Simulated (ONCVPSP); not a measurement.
**Pseudopotential generation for Ra: ONCV, LDA (Perdew-Wang 92)**

Aim: build the potential from the settings below, then test how well it stands in for the atom: other configurations, scattering, ghost states and the plane-wave cutoff that it needs.

The numbers are computed with ONCVPSP 4.0.1.1 (patched build) (LDA (Perdew-Wang 92), scalar-relativistic, spin-unpolarised reference atom).

### 1 The design

Typed settings, in words:

| Quantity | Value |
| --- | --- |
| element | radium (Ra, Z = 88) |
| type | optimised norm-conserving Vanderbilt (ONCV) |
| frozen core | [Xe] 4f14 5d10 |
| valence charge | 10 |
| reference configuration | 6s2 6p6 7s2 |
| partial waves | 6s+7s: rc 2.70 bohr, ncon 4, nbas 7, qcut 4.4 1/bohr, 2 projectors; 6p: rc 2.75 bohr, ncon 3, nbas 6, qcut 4.4 1/bohr, 2 projectors, debl 3.1 Ha; d scattering state at 0.03 Ha: rc 2.50 bohr, ncon 4, nbas 8, qcut 3.7 1/bohr, local |
| local potential | the d channel |
| core correction | not asked for |

The outer shells as boxes (Hund's rule for the drawing; the calculation is spin-unpolarised):

```
[Xe] core
4f [↑↓][↑↓][↑↓][↑↓][↑↓][↑↓][↑↓]
5d [↑↓][↑↓][↑↓][↑↓][↑↓]
6s [↑↓]
6p [↑↓][↑↓][↑↓]
7s [↑↓]
```

An earlier all-electron run gives the scale for the radii.

All-electron outer shells of the reference configuration (LDA (PZ), scalar-relativistic, ld1.x):

| shell | level (eV) | outermost node (bohr) | outermost maximum (bohr) |
| --- | --- | --- | --- |
| 6s | -35.18 | 0.86 | 1.51 |
| 6p | -16.70 | 0.98 | 1.84 |
| 7s | -3.42 | 1.99 | 4.00 |
| 6d | -1.44 | 1.22 | 3.03 |
| 7p | -1.06 | 2.56 | 5.74 |

### 2 Generation

Ra.dat

```
# ATOM AND REFERENCE CONFIGURATION
# atsym  z   nc   nv     iexc    psfile
  Ra 88.00   13    3  -001012      upf
#
#   n    l    f
    1    0    2.00
    2    0    2.00
    2    1    6.00
    3    0    2.00
    3    1    6.00
    3    2   10.00
    4    0    2.00
    4    1    6.00
    4    2   10.00
    4    3   14.00
    5    0    2.00
    5    1    6.00
    5    2   10.00
    6    0    2.00
    6    1    6.00
    7    0    2.00
#
# PSEUDOPOTENTIAL AND OPTIMIZATION
# lmax
    2
#
#   l,   rc,      ep,       ncon, nbas, qcut
    0    2.70    0.00    4    7    4.40
    1    2.75    0.00    3    6    4.40
    2    2.50    0.03    4    8    3.70
#
# LOCAL POTENTIAL
# lloc, lpopt,  rc(5),   dvloc0
    2    5    2.50    0.00
#
# VANDERBILT-KLEINMAN-BYLANDER PROJECTORs
# l, nproj, debl
    0    2    1.40
    1    2    3.10
    2    0    2.50
#
# MODEL CORE CHARGE
# icmod, fcfact, rcfact
    0    0.00    0.00
#
# LOG DERIVATIVE ANALYSIS
# epsh1, epsh2, depsh
   -3.00    5.00    0.02
#
# OUTPUT GRID
# rlmax, drl
    6.00    0.01
#
# TEST CONFIGURATIONS
# ncnf
    4
# nvcnf
#   n    l    f
    3
    6    0    2.00
    6    1    6.00
    7    0    1.00
#
    3
    6    0    2.00
    6    1    6.00
    7    0    0.00
#
    3
    6    0    2.00
    6    1    6.00
    7    0    1.50
#
    4
    6    0    2.00
    6    1    6.00
    7    0    1.00
    6    2    1.00
#
```

Started as:

```bash
$ oncvpsp.x < Ra.dat > Ra.out
```

What the program wrote to Ra.out (without the consistency checks and plot data):

```text
ONCVPSP  (Optimized Norm-Conservinng Vanderbilt PSeudopotential)
scalar-relativistic version 4.0.1.1, modified

#   n    l    f        energy (Ha)
    1    0    2.00    -3.8280008E+03
    2    0    2.00    -7.0354334E+02
    2    1    6.00    -5.9274593E+02
    3    0    2.00    -1.7450293E+02
    3    1    6.00    -1.4339608E+02
    3    2   10.00    -1.1457875E+02
    4    0    2.00    -4.2779981E+01
    4    1    6.00    -3.2604819E+01
    4    2   10.00    -2.1757644E+01
    4    3   14.00    -1.0025042E+01
    5    0    2.00    -8.9137668E+00
    5    1    6.00    -5.8653871E+00
    5    2   10.00    -2.5450789E+00
    6    0    2.00    -1.2931761E+00
    6    1    6.00    -6.1382300E-01
    7    0    2.00    -1.2571718E-01

Reference configufation results
  iterations    23
  all-electron total energy (Ha)   -2.49615290D+04

Begin loop to  construct optimized pseudo wave functions
and semi-local pseudopoentials for all angular momenta

Calculating optimized projector #   1

 for l=   0

    Fraction of norm inside rc  0.957188
    Optimizing pswf for qcut=   4.40 a_B^-1,  ecut=   9.67 Ha
    Residual kinetic energy error=  5.15D-06 Ha

    Energy error per electron        Cutoff
         Ha          eV             Ha
         0.01000     0.27211        4.78
         0.00100     0.02721        6.69
         0.00010     0.00272        8.24
         0.00001     0.00027        9.57

Calculating optimized projector #   2

 for l=   0

    Fraction of norm inside rc  0.075436
    Optimizing pswf for qcut=   4.40 a_B^-1,  ecut=   9.67 Ha
    Residual kinetic energy error=  8.69D-06 Ha

    Energy error per electron        Cutoff
         Ha          eV             Ha
         0.01000     0.27211        3.20
         0.00100     0.02721        6.33
         0.00010     0.00272        8.19
         0.00001     0.00027        9.74

   Wellstate for l =  1  n =  9
     eigenvalue =   2.4862
     asymptotic potential =   2.9862
     half-point radius =  4.8888

Calculating optimized projector #   1

 for l=   1

    Fraction of norm inside rc  0.835296
    Optimizing pswf for qcut=   4.40 a_B^-1,  ecut=   9.66 Ha
    Residual kinetic energy error=  3.82D-06 Ha

    Energy error per electron        Cutoff
         Ha          eV             Ha
         0.01000     0.27211        2.55
         0.00100     0.02721        5.09
         0.00010     0.00272        7.47
         0.00001     0.00027        9.24

Calculating optimized projector #   2

 for l=   1

    Fraction of norm inside rc  0.174643
    Optimizing pswf for qcut=   4.40 a_B^-1,  ecut=   9.66 Ha
    Residual kinetic energy error=  1.00D-04 Ha

    Energy error per electron        Cutoff
         Ha          eV             Ha
         0.01000     0.27211        6.22
         0.00100     0.02721        7.89
         0.00010     0.00272        9.94
         0.00001     0.00027       26.48

WARNING wellstate: moderately localized bound state found for n= 6 l=  2
WARNING scattering state with energy  0.05000000
WARNING will be used for the first projector

   Wellstate for l =  2  n =  6
     eigenvalue =   0.0500
     asymptotic potential =   0.5500
     half-point radius =  4.1834

Calculating optimized projector #   1

 for l=   2

    Fraction of norm inside rc  0.371659
    Optimizing pswf for qcut=   3.70 a_B^-1,  ecut=   6.86 Ha
    Residual kinetic energy error=  7.10D-05 Ha

    Energy error per electron        Cutoff
         Ha          eV             Ha
         0.01000     0.27211        2.44
         0.00100     0.02721        3.45
         0.00010     0.00272        6.15
         0.00001     0.00027       19.97

Construct Vanderbilt / Kleinmman-Bylander projectors

B matrix Hermiticity error, ll=   0
   1   2    8.4060E-05

  Orthonormal projector coefficients  2.9427E+00 -5.9677E-01

B matrix Hermiticity error, ll=   1
   1   2    2.3298E-04

  Orthonormal projector coefficients  1.1015E+00 -3.4398E-01

Pseudoatom total energy  -24.378470

Diagnostic tests using Vanderbilt-Kleinman-Bylander pseudopotentials
  1 or more projectors used as specified by nproj input data

   l    rcore       rmatch      e in        delta e   norm test  slope test

   0   2.7143959   2.7968108  -1.2931761   0.0000005   1.0001227   1.0001176
   0   2.7143959   2.7968108  -0.1257172   0.0000007   1.0000177   1.0000148

   1   2.7635487   2.8474561  -0.6138230   0.0000066   1.0000708   1.0000862
   1   2.7635487   2.8474561   2.4861770   0.0000714   1.0001164   1.0001164

   2   2.5113049   2.5875535   0.0500000   0.0000012   1.0000007   1.0000007

 Testing for bound ghosts
   n   l    E NL Schr. Eq   E Basis Diag.   E Cutoff

   1   0       -1.293176       -1.293168     25.89
   2   0       -0.125716       -0.111902     25.89

   2   1       -0.613816       -0.613757     20.36

 Testing for highly-localized positive-energy ghosts
       l    <radius>/rc     E Basis Diag.   E Cutoff

Test configuration 0

   n   l     f        eae           eps        diff
   1   0  2.0000-3828.00082712
   2   0  2.0000 -703.54333919
   2   1  6.0000 -592.74593243
   3   0  2.0000 -174.50292507
   3   1  6.0000 -143.39608273
   3   2 10.0000 -114.57875471
   4   0  2.0000  -42.77998125
   4   1  6.0000  -32.60481910
   4   2 10.0000  -21.75764357
   4   3 14.0000  -10.02504235
   5   0  2.0000   -8.91376684
   5   1  6.0000   -5.86538710
   5   2 10.0000   -2.54507892
   6   0  2.0000   -1.29317614   -1.29317566    4.77D-07
   6   1  6.0000   -0.61382300   -0.61381643    6.57D-06
   7   0  2.0000   -0.12571718   -0.12571643    7.46D-07

    Total energies and differences
      AE_ref= -2.49615290D+04  AE_tst= -2.49615290D+04  dif=  0.00D+00
      PS_ref= -2.43784700D+01  PS_tst= -2.43784700D+01  dif= -7.11D-15
      PSP excitation error=  7.11D-15

Test configuration 1

   n   l     f        eae           eps        diff
   1   0  2.0000-3828.21458637
   2   0  2.0000 -703.75695675
   2   1  6.0000 -592.95953703
   3   0  2.0000 -174.71650862
   3   1  6.0000 -143.60966154
   3   2 10.0000 -114.79233660
   4   0  2.0000  -42.99347686
   4   1  6.0000  -32.81829652
   4   2 10.0000  -21.97110571
   4   3 14.0000  -10.23849662
   5   0  2.0000   -9.12688061
   5   1  6.0000   -6.07836360
   5   2 10.0000   -2.75775497
   6   0  2.0000   -1.50427127   -1.50446788   -1.97D-04
   6   1  6.0000   -0.82222131   -0.82223818   -1.69D-05
   7   0  1.0000   -0.29234678   -0.29235083   -4.05D-06

    Total energies and differences
      AE_ref= -2.49615290D+04  AE_tst= -2.49613217D+04  dif=  2.07D-01
      PS_ref= -2.43784700D+01  PS_tst= -2.41711065D+01  dif=  2.07D-01
      PSP excitation error= -3.48D-05

Test configuration 2

   n   l     f        eae           eps        diff
   1   0  2.0000-3828.46348848
   2   0  2.0000 -704.00557864
   2   1  6.0000 -593.20813581
   3   0  2.0000 -174.96505442
   3   1  6.0000 -143.85819829
   3   2 10.0000 -115.04088000
   4   0  2.0000  -43.24184525
   4   1  6.0000  -33.06662918
   4   2 10.0000  -22.21940855
   4   3 14.0000  -10.48678390
   5   0  2.0000   -9.37450397
   5   1  6.0000   -6.32572367
   5   2 10.0000   -3.00454687
   6   0  2.0000   -1.74798943   -1.74854560   -5.56D-04
   6   1  6.0000   -1.06077820   -1.06084285   -6.46D-05

    Total energies and differences
      AE_ref= -2.49615290D+04  AE_tst= -2.49609413D+04  dif=  5.88D-01
      PS_ref= -2.43784700D+01  PS_tst= -2.37906281D+01  dif=  5.88D-01
      PSP excitation error= -1.09D-04

Test configuration 3

   n   l     f        eae           eps        diff
   1   0  2.0000-3828.10269756
   2   0  2.0000 -703.64515622
   2   1  6.0000 -592.84774397
   3   0  2.0000 -174.60473069
   3   1  6.0000 -143.49788647
   3   2 10.0000 -114.68055960
   4   0  2.0000  -42.88175375
   4   1  6.0000  -32.70658459
   4   2 10.0000  -21.85940317
   4   3 14.0000  -10.12679897
   5   0  2.0000   -9.01539209
   5   1  6.0000   -5.96695896
   5   2 10.0000   -2.64653369
   6   0  2.0000   -1.39402025   -1.39409749   -7.72D-05
   6   1  6.0000   -0.71358243   -0.71358423   -1.79D-06
   7   0  1.5000   -0.20652691   -0.20652751   -6.03D-07

    Total energies and differences
      AE_ref= -2.49615290D+04  AE_tst= -2.49614462D+04  dif=  8.28D-02
      PS_ref= -2.43784700D+01  PS_tst= -2.42956577D+01  dif=  8.28D-02
      PSP excitation error= -1.32D-05

Test configuration 4

   n   l     f        eae           eps        diff
   1   0  2.0000-3827.98515076
   2   0  2.0000 -703.52643428
   2   1  6.0000 -592.72905525
   3   0  2.0000 -174.48614553
   3   1  6.0000 -143.37930706
   3   2 10.0000 -114.56188240
   4   0  2.0000  -42.76328201
   4   1  6.0000  -32.58811524
   4   2 10.0000  -21.74091000
   4   3 14.0000  -10.00831185
   5   0  2.0000   -8.89688156
   5   1  6.0000   -5.84844109
   5   2 10.0000   -2.52786520
   6   0  2.0000   -1.27560828   -1.27704273   -1.43D-03
   6   1  6.0000   -0.59810612   -0.59861431   -5.08D-04
   7   0  1.0000   -0.12030206   -0.12036659   -6.45D-05
   6   2  1.0000   -0.04566447   -0.04566760   -3.13D-06

    Total energies and differences
      AE_ref= -2.49615290D+04  AE_tst= -2.49614552D+04  dif=  7.38D-02
      PS_ref= -2.43784700D+01  PS_tst= -2.43045233D+01  dif=  7.39D-02
      PSP excitation error= -1.06D-04
```

It took 5.8 s on 1 thread of Neoverse-N1, shared host.

The projector energies used in the d channel were 0.050 Ha; the program set a typed value aside.

Partial waves on a coarse radial grid (AE all-electron, PS pseudo):

```
r (bohr)    6s AE   6s PS    6p AE   6p PS
   0.138  -0.1969  0.0801  -0.1625  0.0098
   0.275   0.3430  0.1631   0.2741  0.0387
   0.413  -0.1121  0.2524   0.0194  0.0858
   0.550  -0.4891  0.3473  -0.3308  0.1486
   0.688  -0.4166  0.4470  -0.4157  0.2251
   0.825  -0.0882  0.5461  -0.2741  0.3103
   0.963   0.2867  0.6401  -0.0285  0.4009
   1.100   0.5911  0.7212   0.2264  0.4904
   1.238   0.7950  0.7844   0.4463  0.5748
   1.375   0.9013  0.8241   0.6110  0.6479
   1.513   0.9321  0.8385   0.7222  0.7067
   1.650   0.9093  0.8273   0.7850  0.7475
   1.788   0.8521  0.7927   0.8098  0.7694
   1.925   0.7764  0.7395   0.8054  0.7722
   2.062   0.6924  0.6731   0.7803  0.7576
   2.200   0.6069  0.5988   0.7409  0.7280
   2.338   0.5250  0.5225   0.6927  0.6869
   2.475   0.4500  0.4495   0.6402  0.6384
   2.613   0.3820  0.3819   0.5856  0.5853
   2.750   0.3224  0.3224   0.5319  0.5318
   2.888   0.2703  0.2702   0.4796  0.4796
   3.025   0.2258  0.2257   0.4305  0.4305
   3.162   0.1878  0.1878   0.3847  0.3847
   3.300   0.1555  0.1555   0.3423  0.3422
   3.438   0.1284  0.1284   0.3035  0.3035
   3.575   0.1059  0.1059   0.2687  0.2686
```

### 3 Transferability, from the output's test configurations

The tests as a table, with energies relative to 6s2 6p6 7s2.

```tsv
valence configuration	charge	ΔE all-electron (eV)	error AE − PS (meV)
6s2 6p6 7s1	+1	5.642	-0.9
6s2 6p6 7s0	+2	15.993	-3.0
6s2 6p6 7s1.5	+0.5	2.253	-0.4
6s2 6p6 6d1 7s1	0	2.009	-2.9
```

### 4 Scattering by logarithmic derivatives

Taken from the files of the generation run. The phase is arctan(r·R′/R) of the radial function R, unwrapped, with energies in Ha. A pole is an energy at which the radial function vanishes at the test radius. The pseudo phase is shifted by a multiple of π to meet the all-electron one at the reference energy. Levels narrower than the energy grid can be missing from the poles. The last column is the largest difference on the grid between −0.5 and +0.5 Ha.

| channel | radius (bohr) | reference (Ha) | poles AE | poles PS | window around the reference with phases within 0.05 rad (Ha) | largest difference near zero (rad) |
| --- | --- | --- | --- | --- | --- | --- |
| s | 2.75 | -0.13 | -1.14, 2.46 | -1.14, 2.42 | below 3.7 | 0.001 |
| p | 2.80 | -0.61 | -0.26, 3.33 | -0.26, 3.30 | below 1.0 | 0.005 |
| d | 2.54 | 0.05 | -2.53, 1.43 | 1.32 | -2.4 to 1.9 | 0.011 |

Phases (rad) along the scan:

```
E (Ha)    d AE    d PS    s AE    s PS
 -2.98   1.354  -1.776   1.357   1.357
 -2.54  -1.508  -1.800   1.320   1.320
 -2.10  -1.816  -1.832   1.245   1.245
 -1.66  -1.871  -1.882   0.931   0.931
 -1.22  -1.956  -1.966  -1.484  -1.484
 -0.78  -2.137  -2.148  -1.764  -1.764
 -0.34  -2.717  -2.727  -1.954  -1.954
  0.10  -3.980  -3.981  -2.427  -2.428
  0.54  -4.452  -4.457  -3.824  -3.825
  0.98  -4.617  -4.630  -4.389  -4.390
  1.42  -4.710  -4.733  -4.557  -4.559
  1.86  -4.785  -4.832  -4.640  -4.643
  2.30  -4.871  -4.999  -4.695  -4.699
  2.74  -5.021  -5.705  -4.741  -4.747
  3.18  -5.517  -7.345  -4.788  -4.801
  3.62  -7.079  -7.643  -4.850  -4.888
  4.06  -7.548  -7.743  -4.964  -5.149
  4.50  -7.684  -7.799  -5.353  -7.069
  4.94  -7.750  -7.839  -7.066  -7.652
```

### 5 Plane-wave cutoff and ghosts

Read off the output, the cutoffs (Ha) at which the residual kinetic energy of the hardest occupied pseudo-wave falls to 1 and 0.1 mHa per electron: 6.7 Ha and 8.2 Ha.

The program's own ghost test: no bound ghost flagged; no localised positive-energy state flagged.

Cutoff (Ha) at which the first wave of each channel reaches a given error (Ha per electron):

```
  error    s    p     d
1.0e-02  4.8  2.6   2.4
3.2e-03  5.9  3.1   2.9
1.0e-03  6.7  5.1   3.4
3.2e-04  7.5  6.6   4.0
1.0e-04  8.2  7.5   6.1
3.2e-05  8.9  8.4  10.8
1.0e-05  9.6  9.2  20.0
```

### 6 Outcome

```
                                                quantity                      value
  cutoffs for 1 and 0.1 mHa per electron, occupied waves          6.7 Ha and 8.2 Ha
                                            bound ghosts                 none found
                                          GHOST(+) flags         none at low energy
                            largest test error (AE − PS)  -3.0 meV, for 6s2 6p6 7s0
largest phase difference near zero energy, channels read                  0.011 rad
                 projector energies reset by the program                d: 0.050 Ha
```

What this shows: The worst unpolarised test, 6s2 6p6 7s0, is off by 3.0 meV on 16.0 eV; by total energies transferability rates as very good. It counts as soft on the atom at that tolerance, with 6.7 Ha needed at the looser tolerance. The program's ghost test flags no bound state. Near zero energy the phases of the channels with partial waves agree within 0.011 rad. All of this concerns the isolated atom, not yet a solid.
